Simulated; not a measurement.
# CaCuF3: from a guess to a relaxed structure

Aim: relax a trial structure of CaCuF3 and see where it ends.

Program: an electronic-structure code. Level of theory: DFT PBE, scalar-relativistic, plane waves, PAW. These are calculated values, not measurements.

2 further runs of the same task are left out: 1 that didn't finish, 1 set aside as unsound or not needed.

## (1) The system as given

It takes space group Pm-3m (No. 221, cubic). The conventional cell has a = 3.885 Å, b = 3.885 Å, c = 3.885 Å, α = 90.00°, β = 90.00°, γ = 90.00°. Around Ca (site symmetry m-3m) lie 12 F at 2.75 Å. Around Cu (site symmetry m-3m) lie 6 F at 1.94 Å. F (site symmetry 4/mmm) is surrounded by 2 Cu at 1.94 Å and 4 Ca at 2.75 Å.

Structure file:

```
CELL_PARAMETERS angstrom
3.88529 0.00000 0.00000
0.00000 3.88529 0.00000
0.00000 0.00000 3.88529
ATOMIC_POSITIONS crystal
Ca 0.50000 0.50000 0.50000
Cu 0.00000 0.00000 0.00000
F 0.50000 0.00000 0.00000
F 0.00000 0.50000 0.00000
F 0.00000 0.00000 0.50000
```

Recipe of the guess: perovskite family, tilts a0a0a0 (Pm-3m, No. 221). Its size is a rough estimate.

## (2) Probe: one point on a coarse mesh

The input, input.yaml:

```yaml
crystal:
  lattice:
    - [3.8852932, 0.0, 0.0]
    - [0.0, 3.8852932, 0.0]
    - [0.0, 0.0, 3.8852932]
  atoms:
    - { symbol: Ca, position: [0.5, 0.5, 0.5] }
    - { symbol: Cu, position: [0.0, 0.0, 0.0], spin: 1.0 }
    - { symbol: F, position: [0.5, 0.0, 0.0] }
    - { symbol: F, position: [0.0, 0.5, 0.0] }
    - { symbol: F, position: [0.0, 0.0, 0.5] }
basis:
  ecutwfc: 420
kpoints:
  mp_grid: { grid: [4, 4, 4] }
hamiltonian:
  xc: pbe
scf:
  occupations: { method: gaussian, width: 0.1 }
  lower_state_search: "off"
output:
  forces: true
  stress: true
  eigenvalues: true
  populations: true
magnetization:
  spin_polarized: true
```

Launch:

```bash
$ dft run input.yaml --threads 1 --pin off --max-ram 2048MiB --backend cpu --events-out ev --progress --plain --runs-dir out
```

Log, cut to the lines that bear on the results:

```text
Warning: RAYON_NUM_THREADS=1 ignored (pool sized by the plan → 1); use --threads N
[...]
Pseudopotentials: kind: paw
Pseudopotential: Ca, paw, valence charge 10, recommended cutoff 420 eV (normal), Ca.paw
Pseudopotential: Cu, paw, valence charge 19, recommended cutoff 420 eV (normal), Cu.paw
Pseudopotential: F, paw, valence charge 7, recommended cutoff 420 eV (normal), F.paw
Functional definition: PBE
[...]
Crystal: 5 atoms, lattice volume = 58.650 Å³
Basis set: ecut = 420 eV, 1189 PW (Γ), exchange–correlation on 54×54×54 points (8 copies of the dense FFT grid, shifted against one another)
Bands: 31, of which v1, the nominal top of the filled ones, is band 25 counted from 1 (24 counted from 0)
Symmetry: 48 space group operations
Space group: Pm-3m (ITA 221), of the structure as read, at distance tolerance 3.9e-5 Å
Magnetic group: BNS 221.92 (UNI 1594), of the structure as read, at distance tolerance 3.9e-5 Å
k-points: 10 of 64
[...]
Starting moments: Σ|m| = 1 μB on 1 of 5 sites
[...]
SCF iter   1: F=—  HF=-10877.928638 eV  |F-HF|=—  |Δ(HF+E_count)|=         —  Δρ=1.79e-1 (↑9.86e-2 ↓1.79e-1)  dr2=3.09e1  dr2_m=2.14e0  M=0.000 μB ∫|m|=0.061 μB  β_m=0.30  ethr=3.10e-3  ⟨swp⟩=7.2  Hψ=2894  notcnv=0
[...]
spin=Collinear: Resta preconditioning applied to the charge; magnetization (m = ρ↑ − ρ↓) channel mixes plain (no charge-response kernel on spin).
[...]
SCF converged after 22 iterations
Magnetization: 0.1510 μB (25.0755 up, 24.9245 down)
Absolute magnetization: 0.1690 μB (∫|ρ↑−ρ↓|, with the PAW one-centre terms)
Spin contamination: 0.0153 ħ² per cell (⟨S²⟩ above its minimum at these occupations)
Per-site moments (μB) at R_I (Å): [(-0.001813076809107795, 1.1332683320549173), (0.12591411160990293, 0.8013417225), (0.010556761625077156, 0.8013417225), (0.010556761625077092, 0.8013417225), (0.010556761625077158, 0.8013417225)]
Free energy (F): -10869.092024 eV
[...]
E sigma→0 (E₀):  -10869.087604 eV
Entropy (-TS):   -0.008839 eV (-1.768 meV/atom)
Fermi energy:    12.502661 eV
[...]
--- Forces (eV/Å), atoms counted from 1 ---
  atom   1  Ca     0.00000000    -0.00000000    -0.00000000
  atom   2  Cu    -0.00000000     0.00000000    -0.00000000
  atom   3  F     -0.00000000    -0.00000000     0.00000000
  atom   4  F      0.00000000    -0.00000000     0.00000000
  atom   5  F      0.00000000     0.00000000    -0.00000000
[...]
--- Stress (GPa, compression-positive) ---
       20.655025       0.000000       0.000000
       -0.000000      20.655025       0.000000
        0.000000       0.000000      20.655025
  P = ⅓ Tr σ = 20.6550 GPa (206.550 kbar)
--- Band table (eV; the first three rows and the last of 20) ---
[...]
--- Löwdin populations: 5 sites ---
  site symbol       q [e]    m [muB]
     0     Ca      8.3221     0.0019
     1     Cu     18.2110     0.1161
     2      F      7.6979     0.0120
     3      F      7.6979     0.0120
     4      F      7.6979     0.0120
  spilling = 0.007464 (of n_electrons = 50.000000)
```

It took 5.2 s on 1 thread of Intel Xeon Platinum 8375C at 2.90GHz (Ice Lake), shared host; peak memory 0.36 GiB.

By site:

| atom | moment in the atom's sphere (μB) | Löwdin electrons |
| --- | --- | --- |
| Ca1 | 0.00 | 8.32 |
| Cu2 | 0.13 | 18.21 |
| F3 | 0.01 | 7.70 |
| F4 | 0.01 | 7.70 |
| F5 | 0.01 | 7.70 |

The Löwdin counts miss 0.37 of the 50 electrons, which the atomic orbitals do not span, so they are no charges.

From the probe: pressure 20.7 GPa, largest force 0.00 eV/Å, gap on this mesh none (metal). A cheap, loose relaxation comes first.

## (3) Rough relaxation on the coarse mesh

Changes to input.yaml since step 2:

```diff
@@ -27 +27,6 @@
   spin_polarized: true
+relax:
+  adjacent_minimum: "off"
+  f_tol: 0.04
+  max_steps: 70
+  cell: { stress_tol: 0.4 }
```

Launch:

```bash
$ dft run input.yaml --threads 1 --pin off --max-ram 2048MiB --backend cpu --events-out ev --progress --plain --runs-dir out
```

Log:

```text
Warning: RAYON_NUM_THREADS=1 ignored (pool sized by the plan → 1); use --threads N
Engine: dft, x86_64-unknown-linux-gnu
[... 5 set-up lines as earlier in the session ...]
  parameter kappa = 0.804
  parameter beta = 0.06672455060314922
  exchange = pbe_x(kappa = kappa, mu = beta*pi^2/3)
  correlation = pbe_c(beta = beta)
Crystal: 5 atoms, lattice volume = 58.650 Å³
Basis set: ecut = 420 eV, 1189 PW (Γ), exchange–correlation on 54×54×54 points (8 copies of the dense FFT grid, shifted against one another)
Bands: 31, of which v1, the nominal top of the filled ones, is band 25 counted from 1 (24 counted from 0)
[... 2 set-up lines as earlier in the session ...]
Magnetic group: BNS 221.92 (UNI 1594), of the structure as read, at distance tolerance 3.9e-5 Å
k-points: 10 of 64
Non-local potential: Ca, projectors of the file, l = 0: 3, l = 1: 2, l = 2: 2
Non-local potential: Cu, projectors of the file, l = 0: 3, l = 1: 2, l = 2: 3, l = 3: 1
Non-local potential: F, projectors of the file, l = 0: 2, l = 1: 2, l = 2: 1
PAW form: soft (Blöchl's): semilocal exchange-correlation on the pseudo side does not see the compensation charge
PAW one-centre angular grid: Ca, 110 points (default); XC on 64 Gauss nodes
PAW one-centre angular grid: Cu, 590 points (default); XC on 64 Gauss nodes
PAW one-centre angular grid: F, 110 points (default); XC on 64 Gauss nodes
Initial density: superposition of atomic densities (chi_scale 0.1, normalization cell, long waves kept (reshape's long-wave potential 0.01 eV rms))
Starting moments: Σ|m| = 1 μB on 1 of 5 sites
Initial wavefunctions: pseudopotential atomic-orbital guess
Functional: x = pbe(κ = 0.804, μ = 0.2195149727645171), c = pbe(β = 0.06672455060314922)
SCF iter   1: F=—  HF=-10877.928637 eV  |F-HF|=—  |Δ(HF+E_count)|=         —  Δρ=1.79e-1 (↑9.86e-2 ↓1.79e-1)  dr2=3.09e1  dr2_m=2.14e0  M=0.000 μB ∫|m|=0.061 μB  β_m=0.30  ethr=3.10e-3  ⟨swp⟩=7.2  Hψ=2894  notcnv=0
preconditioner: auto → Resta (q_TF=auto, 2.657 Å⁻¹)  ε∞=7.0  [insulator: Δε(μ)=0.395 eV  Ē_g=12.523 eV  σ=0.100 eV  W_gap=0.99  n_scr=18 (ndim 8)  ℏωp=30.7 eV  f_vac=0.000  D(μ)=0.02/eV (n_scr^D=0)  ε∞_Penn≈7.0]
spin=Collinear: Resta preconditioning applied to the charge; magnetization (m = ρ↑ − ρ↓) channel mixes plain (no charge-response kernel on spin).
SCF iter   2: F=—  HF=-10870.482744 eV  |F-HF|=—  |Δ(HF+E_count)|=    7.45e0  Δρ=7.31e-2 (↑3.16e-2 ↓7.31e-2)  dr2=4.35e0  dr2_m=8.36e-1  M=0.084 μB ∫|m|=0.123 μB  β_m=0.30  ethr=3.10e-3  ⟨swp⟩=3.0  Hψ=1556  notcnv=0  defer=19
preconditioner: auto → Kerker (q_TF=auto, 2.657 Å⁻¹)  [metal: Δε(μ)=0.006 eV  Ē_g=12.797 eV  σ=0.100 eV  W_gap=0.03  n_scr=18 (ndim 8)  ℏωp=30.7 eV  f_vac=0.000  D(μ)=1.15/eV (n_scr^D=6)]
spin=Collinear: Kerker preconditioning applied to the charge; magnetization (m = ρ↑ − ρ↓) channel mixes plain (no charge-response kernel on spin).
SCF iter   3: F=—  HF=-10869.330855 eV  |F-HF|=—  |Δ(HF+E_count)|=    1.15e0  Δρ=2.89e-2 (↑2.89e-2 ↓2.83e-2)  dr2=8.62e-1  dr2_m=2.58e-1  M=0.173 μB ∫|m|=0.222 μB  β_m=0.30  ethr=3.10e-3  ⟨swp⟩=3.1  Hψ=1211  notcnv=0  defer=14
SCF iter   4: F=—  HF=-10869.087728 eV  |F-HF|=—  |Δ(HF+E_count)|=   2.43e-1  Δρ=3.06e-2 (↑1.42e-2 ↓3.06e-2)  dr2=3.52e-1  dr2_m=2.25e-1  M=0.091 μB ∫|m|=0.134 μB  β_m=0.30  ethr=1.72e-3  ⟨swp⟩=2.8  Hψ=1437  notcnv=0  defer=14
SCF iter   5: F=—  HF=-10869.191452 eV  |F-HF|=—  |Δ(HF+E_count)|=   1.04e-1  Δρ=3.15e-2 (↑3.15e-2 ↓7.43e-3)  dr2=5.30e-1  dr2_m=1.14e-1  M=0.080 μB ∫|m|=0.134 μB  β_m=0.30  ethr=7.05e-4  ⟨swp⟩=2.9  Hψ=1214  notcnv=0  defer=14
SCF iter   6: F=—  HF=-10869.102509 eV  |F-HF|=—  |Δ(HF+E_count)|=   8.89e-2  Δρ=2.23e-2 (↑2.23e-2 ↓4.23e-3)  dr2=2.41e-1  dr2_m=6.35e-2  M=0.081 μB ∫|m|=0.122 μB  β_m=0.30  ethr=7.05e-4  ⟨swp⟩=2.0  Hψ=984  notcnv=0  defer=16
SCF iter   7: F=—  HF=-10869.077477 eV  |F-HF|=—  |Δ(HF+E_count)|=   2.50e-2  Δρ=1.05e-2 (↑1.05e-2 ↓3.81e-3)  dr2=4.52e-2  dr2_m=2.28e-2  M=0.108 μB ∫|m|=0.137 μB  β_m=0.30  ethr=4.81e-4  ⟨swp⟩=2.0  Hψ=708  notcnv=0  defer=16
SCF iter   8: F=—  HF=-10869.083214 eV  |F-HF|=—  |Δ(HF+E_count)|=   5.74e-3  Δρ=7.64e-3 (↑2.51e-3 ↓7.64e-3)  dr2=3.37e-2  dr2_m=4.50e-3  M=0.144 μB ∫|m|=0.167 μB  β_m=0.30  ethr=9.05e-5  ⟨swp⟩=2.0  Hψ=700  notcnv=0  defer=16
SCF iter   9: F=—  HF=-10869.088257 eV  |F-HF|=—  |Δ(HF+E_count)|=   5.04e-3  Δρ=5.46e-3 (↑1.92e-3 ↓5.46e-3)  dr2=1.86e-2  dr2_m=2.20e-3  M=0.146 μB ∫|m|=0.168 μB  β_m=1.00  ethr=6.74e-5  ⟨swp⟩=1.0  Hψ=753  notcnv=0  defer=16
SCF iter  10: F=—  HF=-10869.092705 eV  |F-HF|=—  |Δ(HF+E_count)|=   4.45e-3  Δρ=3.08e-3 (↑2.74e-3 ↓3.08e-3)  dr2=1.55e-2  dr2_m=1.77e-5  M=0.145 μB ∫|m|=0.166 μB  β_m=0.30  ethr=3.72e-5  ⟨swp⟩=1.0  Hψ=604  notcnv=0  defer=16
SCF iter  11: F=—  HF=-10869.092482 eV  |F-HF|=—  |Δ(HF+E_count)|=   2.23e-4  Δρ=2.52e-3 (↑2.37e-3 ↓2.52e-3)  dr2=1.09e-2  dr2_m=6.26e-6  M=0.147 μB ∫|m|=0.167 μB  β_m=1.00  ethr=3.10e-5  ⟨swp⟩=1.0  Hψ=604  notcnv=0  defer=16
SCF iter  12: F=—  HF=-10869.091785 eV  |F-HF|=—  |Δ(HF+E_count)|=   6.97e-4  Δρ=2.09e-4 (↑2.09e-4 ↓1.39e-4)  dr2=2.71e-5  dr2_m=9.52e-6  M=0.149 μB ∫|m|=0.169 μB  β_m=1.00  ethr=2.17e-5  ⟨swp⟩=1.1  Hψ=616  notcnv=0  defer=16
SCF iter  13: F=—  HF=-10869.091865 eV  |F-HF|=—  |Δ(HF+E_count)|=   8.04e-5  Δρ=1.34e-4 (↑1.34e-4 ↓1.09e-4)  dr2=2.30e-5  dr2_m=1.81e-7  M=0.150 μB ∫|m|=0.169 μB  β_m=0.30  ethr=5.42e-8  ⟨swp⟩=2.0  Hψ=1125  notcnv=0  defer=16
SCF iter  14: F=—  HF=-10869.091883 eV  |F-HF|=—  |Δ(HF+E_count)|=   1.78e-5  Δρ=2.15e-4 (↑2.14e-4 ↓2.15e-4)  dr2=6.80e-5  dr2_m=2.17e-7  M=0.150 μB ∫|m|=0.169 μB  β_m=1.00  ethr=4.59e-8  ⟨swp⟩=2.0  Hψ=1001  notcnv=0  defer=16
SCF iter  15: F=—  HF=-10869.091921 eV  |F-HF|=—  |Δ(HF+E_count)|=   3.75e-5  Δρ=1.62e-4 (↑1.62e-4 ↓1.13e-4)  dr2=3.42e-5  dr2_m=3.32e-7  M=0.150 μB ∫|m|=0.169 μB  β_m=0.30  ethr=4.59e-8  ⟨swp⟩=2.0  Hψ=998  notcnv=0  defer=16
SCF iter  16: F=—  HF=-10869.092014 eV  |F-HF|=—  |Δ(HF+E_count)|=   9.32e-5  Δρ=3.88e-5 (↑2.38e-5 ↓3.88e-5)  dr2=9.31e-7  dr2_m=1.05e-7  M=0.151 μB ∫|m|=0.169 μB  β_m=0.30  ethr=4.59e-8  ⟨swp⟩=1.9  Hψ=668  notcnv=0  defer=16
Mixer restart at iter 16: flushing history
spin-set hold released at iteration 16 (site moments' squared step at or under half its running peak, from the soft ceiling on): the magnetisation degrees of freedom join the quasi-Newton model from the next iteration; the mixer history was flushed
SCF iter  17: F=—  HF=-10869.092019 eV  |F-HF|=—  |Δ(HF+E_count)|=   4.79e-6  Δρ=2.35e-5 (↑1.67e-5 ↓2.35e-5)  dr2=2.25e-7  dr2_m=1.11e-7  M=0.151 μB ∫|m|=0.169 μB  β_m=0.65  ethr=1.86e-9  ⟨swp⟩=2.0  Hψ=1096  notcnv=0  defer=16
SCF iter  18: F=—  HF=-10869.092027 eV  |F-HF|=—  |Δ(HF+E_count)|=   8.16e-6  Δρ=1.31e-4 (↑1.31e-4 ↓1.20e-4)  dr2=2.71e-5  dr2_m=4.89e-8  M=0.151 μB ∫|m|=0.169 μB  β_m=0.43  ethr=4.49e-10  ⟨swp⟩=2.9  Hψ=1165  notcnv=0  defer=16  recentre
SCF iter  19: F=—  HF=-10869.092024 eV  |F-HF|=—  |Δ(HF+E_count)|=   2.79e-6  Δρ=1.76e-5 (↑1.35e-5 ↓1.76e-5)  dr2=5.31e-7  dr2_m=2.57e-8  M=0.151 μB ∫|m|=0.169 μB  β_m=0.62  ethr=4.49e-10  ⟨swp⟩=3.0  Hψ=1156  notcnv=0  defer=16
iter 20 did not close the SCF: its close was put off for a magnetic moment that had not settled (scf_convergence_deferred on its scf_iter line)
SCF iter  20: F=-10869.092024 eV  HF=-10869.092024 eV  |F-HF|=2.69e-8  |Δ(HF+E_count)|=   3.69e-8  Δρ=4.32e-6 (↑3.27e-6 ↓4.32e-6)  dr2=4.46e-8  dr2_m=2.09e-9  M=0.151 μB ∫|m|=0.169 μB  β_m=0.69  ethr=2.00e-10  ⟨swp⟩=6.5  Hψ=2453  notcnv=0
iter 21 did not close the SCF: its close was put off for a magnetic moment that had not settled (scf_convergence_deferred on its scf_iter line)
SCF iter  21: F=-10869.092024 eV  HF=-10869.092024 eV  |F-HF|=8.09e-9  |Δ(HF+E_count)|=   9.64e-9  Δρ=4.24e-6 (↑4.24e-6 ↓3.83e-6)  dr2=2.06e-8  dr2_m=2.44e-10  M=0.151 μB ∫|m|=0.169 μB  β_m=0.85  ethr=8.92e-11  ⟨swp⟩=2.0  Hψ=1766  notcnv=0
SCF iter  22: F=-10869.092024 eV  HF=-10869.092024 eV  |F-HF|=3.72e-9  |Δ(HF+E_count)|=   3.56e-9  Δρ=2.53e-6 (↑2.05e-6 ↓2.53e-6)  dr2=5.83e-9  dr2_m=4.70e-11  M=0.151 μB ∫|m|=0.169 μB  ethr=4.12e-11  ⟨swp⟩=1.6  Hψ=1623  notcnv=0
SCF 1 converged in 22 iterations: F = -10869.092024 eV  dr2 = 5.83e-9
relax step   1: F+E_penalty+E_count = -10869.09202387 eV  Δ(F+E_penalty+E_count) = +0.000e0 eV  max|allowed force component| = 1.843e-28 eV/Å  Δτ_max = 0.0000 Å  P = +20.655 GPa  Ω = 58.650 Å³  (22 SCF iters, dr2 threshold 1.00e-7 eV, accepted)
[... from here on, the SCF cycles and remarks between the steps are left out ...]
relax step   2: F+E_penalty+E_count = -10869.57497746 eV  Δ(F+E_penalty+E_count) = -4.830e-1 eV  max|allowed force component| = 1.281e-29 eV/Å  Δτ_max = 0.0000 Å  P = +7.613 GPa  Ω = 64.557 Å³  energy of the carried Pulay correction = -2.338e-2 eV  (13 SCF iters, dr2 threshold 5.00e-7 eV, accepted)
relax step   3: F+E_penalty+E_count = -10869.66104254 eV  Δ(F+E_penalty+E_count) = -8.607e-2 eV  max|allowed force component| = 4.155e-30 eV/Å  Δτ_max = 0.0000 Å  P = +0.619 GPa  Ω = 68.584 Å³  energy of the carried Pulay correction = -3.809e-2 eV  (12 SCF iters, dr2 threshold 5.00e-7 eV, accepted)
relax step   4: F+E_penalty+E_count = -10869.66045885 eV  Δ(F+E_penalty+E_count) = +5.837e-4 eV  max|allowed force component| = 5.454e-29 eV/Å  Δτ_max = 0.0000 Å  P = +0.021 GPa  Ω = 68.964 Å³  energy of the carried Pulay correction = -3.943e-2 eV  (8 SCF iters, dr2 threshold 5.00e-7 eV, accepted)
relax step   5: F+E_penalty+E_count = -10869.77032080 eV  Δ(F+E_penalty+E_count) = -1.099e-1 eV  max|allowed force component| = 2.280e-29 eV/Å  Δτ_max = 0.0000 Å  P = +2.566 GPa  Ω = 68.964 Å³  stress off target by 2.57e0 GPa  SCF on the basis re-selected at this cell (its energy is not comparable with the rows above)  (9 SCF iters)
relax step   6: F+E_penalty+E_count = -10869.78046216 eV  Δ(F+E_penalty+E_count) = -1.014e-2 eV  max|allowed force component| = 1.853e-29 eV/Å  Δτ_max = 0.0000 Å  P = +0.675 GPa  Ω = 70.621 Å³  energy of the carried Pulay correction = -6.422e-3 eV  (10 SCF iters, dr2 threshold 5.00e-7 eV, accepted)
relax step   7: F+E_penalty+E_count = -10869.77887525 eV  Δ(F+E_penalty+E_count) = +1.587e-3 eV  max|allowed force component| = 2.307e-29 eV/Å  Δτ_max = 0.0000 Å  P = -0.016 GPa  Ω = 71.280 Å³  energy of the carried Pulay correction = -9.353e-3 eV  (8 SCF iters, dr2 threshold 5.00e-7 eV, accepted)
relax step   8: F+E_penalty+E_count = -10869.78770118 eV  Δ(F+E_penalty+E_count) = -8.826e-3 eV  max|allowed force component| = 3.639e-29 eV/Å  Δτ_max = 0.0000 Å  P = +0.042 GPa  Ω = 71.280 Å³  stress off target by 4.23e-2 GPa  SCF on the basis re-selected at this cell (its energy is not comparable with the rows above)  (7 SCF iters)
basis re-selected at this cell: Δ(F+E_penalty+E_count) = -8.826e-3 eV, ΔP = +0.058 GPa vs the last step (what re-selecting the basis moved, of the pressure what is left beyond the Pulay correction that the steps carried, after the strain that the cell walked since its last selection, with what the two solves' SCF thresholds leave and, on support functions, any second-order correction that the steps lacked; it is no measure of the basis error at this ecutwfc). This SCF's stress stands 4.23e-2 GPa from its target on what of the cell is left free (relax.cell.stress_tol is 4.00e-1 GPa) and its largest allowed force component is 3.64e-29 eV/Å (relax.f_tol is 4.00e-2 eV/Å): within both
SCF converged after 7 iterations
Magnetization: 0.1539 μB (25.0770 up, 24.9230 down)
Absolute magnetization: 0.1699 μB (∫|ρ↑−ρ↓|, with the PAW one-centre terms)
Spin contamination: 0.0044 ħ² per cell (⟨S²⟩ above its minimum at these occupations)
Per-site moments (μB) at R_I (Å): [(-0.001757902571553085, 1.2093838281199831), (0.1306804479142574, 0.8551635059209863), (0.009621945583699403, 0.8551635059209863), (0.009621945583699365, 0.8551635059209863), (0.009621945583699183, 0.8551635059209863)]
Free energy (F): -10869.787701 eV
Harris-Foulkes:  -10869.787701 eV  (|F-HF|=7.35e-10)
Internal energy: -10869.780692 eV  (E = F + TS)
E sigma→0 (E₀):  -10869.784197 eV
Entropy (-TS):   -0.007009 eV (-1.402 meV/atom)
Fermi energy:    9.237037 eV
--- Per-component energies (eV) ---
  E_band       = -702.108387
  E_kinetic    = 1193.279662
  E_local      = -8296.533385  (includes V_loc(G=0)·N_el)
  E_nonlocal   = 695.620231
  E_hartree    = 3520.843887
  E_xc         = -463.354976
  E_vxc        = -589.697517  (∫ρ·V_xc dr)
  E_paw        = -3139.773975  (= ΣΔE_a)
  E_vpaw       = -746.471251  (= ΣTr[D̂ρ^β])
  E_aug_tail   = 0.006496  (compensation charges beyond the density's cutoff)
  E_ewald      = -4379.868633
  E_smearing   = -0.007009  (= −TS)
  E_closure    = 0.000000  (closes the sum)
  Σ components = -10869.787701   (vs F -10869.787701, Δ=0.00e0)
--- Forces (eV/Å), atoms counted from 1 ---
  atom   1  Ca     0.00000000     0.00000000    -0.00000000
  atom   2  Cu     0.00000000     0.00000000     0.00000000
  atom   3  F      0.00000000     0.00000000    -0.00000000
  atom   4  F     -0.00000000    -0.00000000    -0.00000000
  atom   5  F     -0.00000000    -0.00000000    -0.00000000
  max |Σ_I F_I| component: 3.66e-29 eV/Å
--- Stress (GPa, compression-positive) ---
        0.042328       0.000000      -0.000000
        0.000000       0.042328       0.000000
       -0.000000       0.000000       0.042328
  P = ⅓ Tr σ = 0.0423 GPa (0.423 kbar)
--- Band table (eV; the first three rows and the last of 20) ---
  k-point 0 ↑: bands = ["-102.1214", "-59.5686", "-59.5686", "-59.5686", "-35.0629", "-16.2852", "-15.9625", "-15.9625", "-15.9625", "-15.7467", "-15.7467", "1.3811", "1.3811", "1.3811", "2.9157", "2.9157", "2.9157", "3.1972", "3.1972", "3.1972", "7.3715", "7.3715", "7.3715", "7.7905", "7.7905", "8.1146", "9.6378", "9.6378", "10.8503", "10.8503", "10.8503"]
[... 3 lines left out ...]
--- Relaxed structure (6 steps of the walk, 6 accepted, 2 SCFs on fresh bases) ---
  F+E_penalty+E_count = -10869.78770118 eV   max|allowed force component| = 3.639e-29 eV/Å   (the final SCF, on the basis selected at the relaxed cell)
  cell:  # Å, volume = 71.2797 Å³
    - [4.146247301435086, -3.0468813573313692e-34, 7.382731453484403e-34]
    - [1.788005273890753e-34, 4.146247301435086, -6.419766481290786e-34]
    - [1.2839532962581571e-33, -6.419766481290786e-34, 4.146247301435086]
  atoms:
    - { symbol: Ca, position: [0.49999999999999994, 0.49999999999999994, 0.49999999999999994] }
    - { symbol: Cu, position: [-2.5379709606639756e-33, 2.114975800553078e-34, 2.1149758005548347e-34] }
    - { symbol: F, position: [0.49999999999999994, 3.4368356758947325e-34, 7.931159252071134e-35] }
    - { symbol: F, position: [-1.4804830603889943e-33, 0.49999999999999994, 3.4368356759003115e-34] }
    - { symbol: F, position: [6.344927401636231e-34, 6.080555426590316e-34, 0.49999999999999994] }
--- Löwdin populations: 5 sites ---
  site symbol       q [e]    m [muB]
     0     Ca      8.3621     0.0032
     1     Cu     18.2354     0.1215
     2      F      7.7040     0.0108
     3      F      7.7040     0.0108
     4      F      7.7040     0.0108
  spilling = 0.005807 (of n_electrons = 50.000000)
```

Wall time 28 s (1 thread of Intel Xeon Platinum 8375C at 2.90GHz (Ice Lake), shared host); peak memory 0.4 GiB.

The steps of the relaxation:

| step | energy from step 1 (eV/cell) | largest force component (eV/Å) | pressure (GPa) | volume (Å³) |
| --- | --- | --- | --- | --- |
| 1 | 0.0000 | 0.0000 | 20.66 | 58.65 |
| 2 | -0.4830 | 0.0000 | 7.61 | 64.56 |
| 3 | -0.5690 | 0.0000 | 0.62 | 68.58 |
| 4 | -0.5684 | 0.0000 | 0.02 | 68.96 |
| 5 | -0.6783 | 0.0000 | 2.57 | 68.96 |
| 6 | -0.6884 | 0.0000 | 0.68 | 70.62 |
| 7 | -0.6869 | 0.0000 | -0.02 | 71.28 |
| 8 | -0.6957 | 0.0000 | 0.04 | 71.28 |

Step 1 is the start. Steps 5, 8 each repeat the geometry before them on a plane-wave basis chosen anew, so the energy can jump there without any move. The walk judges its steps with a correction for the finite basis (Pulay term) that this column leaves out, so accepted steps can climb here and lower ones be refused.

|  | before | after | change |
| --- | --- | --- | --- |
| a (Å) | 3.885 | 4.146 | +6.7 % |
| b (Å) | 3.885 | 4.146 | +6.7 % |
| c (Å) | 3.885 | 4.146 | +6.7 % |
| volume (Å³/atom) | 11.73 | 14.26 | +21.5 % |
| shortest distance (Å) | 1.943 | 2.073 | +6.7 % |
| space group (0.01 Å) | Pm-3m | Pm-3m | same |

Forces and stress were held to the start's 48 operations: a distortion of lower symmetry was not tested.

Per atom:

| atom | moment in the atom's sphere (μB) | Löwdin electrons |
| --- | --- | --- |
| Ca1 | 0.00 | 8.36 |
| Cu2 | 0.13 | 18.24 |
| F3 | 0.01 | 7.70 |
| F4 | 0.01 | 7.70 |
| F5 | 0.01 | 7.70 |

The Löwdin counts miss 0.29 of the 50 electrons, which the atomic orbitals do not span, so they are no charges.

(Part 1 of 2 ends here.)
